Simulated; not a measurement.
# SrPt2: one candidate of a structure search, part 4 of 4

Where does this trial cell of SrPt2 go when cell and atoms are let free?

DFT PBE, scalar-relativistic, plane waves, PAW. The steps go on from the part before.

**6. Variant: mp_grid.grid [22, 22, 10], eigensolver.kind davidson**

Input file input.yaml:

```yaml
crystal:
  lattice:
    - [3.1777038512, 0.0, 0.0]
    - [-1.5888519256, 2.7519722609, 0.0]
    - [0.0, 0.0, 7.0491071174]
  atoms:
    - { symbol: Sr, position: [0.0, 0.0, 0.5] }
    - { symbol: Pt, position: [0.3333333333, 0.6666666667, 0.8414463048] }
    - { symbol: Pt, position: [0.6666666667, 0.3333333333, 0.1585536952] }
basis:
  ecutwfc: 420
kpoints:
  mp_grid: { grid: [22, 22, 10] }
hamiltonian:
  xc: pbe
scf:
  occupations: { method: gaussian, width: 0.1 }
  eigensolver: { kind: davidson }
output:
  forces: true
  eigenvalues: true
  stress: true
```

The run is started by

```bash
$ dft run input.yaml --threads 1 --pin off --max-ram 2048MiB --backend cpu --events-out ev --progress --plain --runs-dir out
```

Log, cut to the lines that bear on the results:

```text
Warning: RAYON_NUM_THREADS=1 ignored (pool sized by the plan → 1); use --threads N
[...]
Pseudopotentials: kind: paw
Pseudopotential: Sr, paw, valence charge 10, recommended cutoff 420 eV (normal), Sr.paw
Pseudopotential: Pt, paw, valence charge 18, recommended cutoff 420 eV (normal), Pt.paw
Functional definition: PBE
[...]
Crystal: 3 atoms, lattice volume = 61.644 Å³
[...]
Fermi energy:    15.500219 eV
[...]
--- Forces (eV/Å), atoms counted from 1 ---
  atom   1  Sr     0.00000000    -0.00000000     0.00000000
  atom   2  Pt    -0.00000000     0.00000000     0.01510481
  atom   3  Pt     0.00000000    -0.00000000    -0.01510481
[...]
--- Stress (GPa, compression-positive) ---
        0.070349       0.000000      -0.000000
        0.000000       0.070349      -0.000000
       -0.000000      -0.000000      -0.154286
  P = ⅓ Tr σ = -0.0045 GPa (-0.045 kbar)
--- Band table (eV; the first three rows and the last of 472) ---
[...]
```

Wall time 41 s (1 thread of Arm Neoverse V2, shared host); peak memory 0.65 GiB.

```csv
run,ending,energy change,pressure (GPa),gap (eV),force (eV/Å),cycles,time
step 5,converged,0,0.0,0.00,0.00,-,1.8 min
variant,converged,0.0 meV/atom,0.0,0.00,0.02,7,41 s
```

Changing the k-point mesh and solver hardly moves the energy: 0.0 meV/atom.

**7. Summary of results**

What follows sums up all 4 parts. Changes of volume or cell count from the first structure of part 1.

| quantity | value |
| --- | --- |
| symmetry at the end (tolerance 0.05 Å) | space group P-3m1 (No. 164) |
| conventional cell | a = 3.178 Å, b = 3.178 Å, c = 7.049 Å, α = 90.00°, β = 90.00°, γ = 120.00° |
| volume | 20.55 Å³/atom |
| energy over the elements | +0.19 eV/atom |
| gap on the mesh | none (metal) |

What this shows: The space group P-3m1 (No. 164) is kept, and the volume per atom shrinks by 28.8 % from the first guess. The formation energy is positive, so the separate elements lie lower. No finished test with a distortion of lower symmetry is shown, so the end may be a saddle point. The runs treat Pt without spin-orbit coupling.
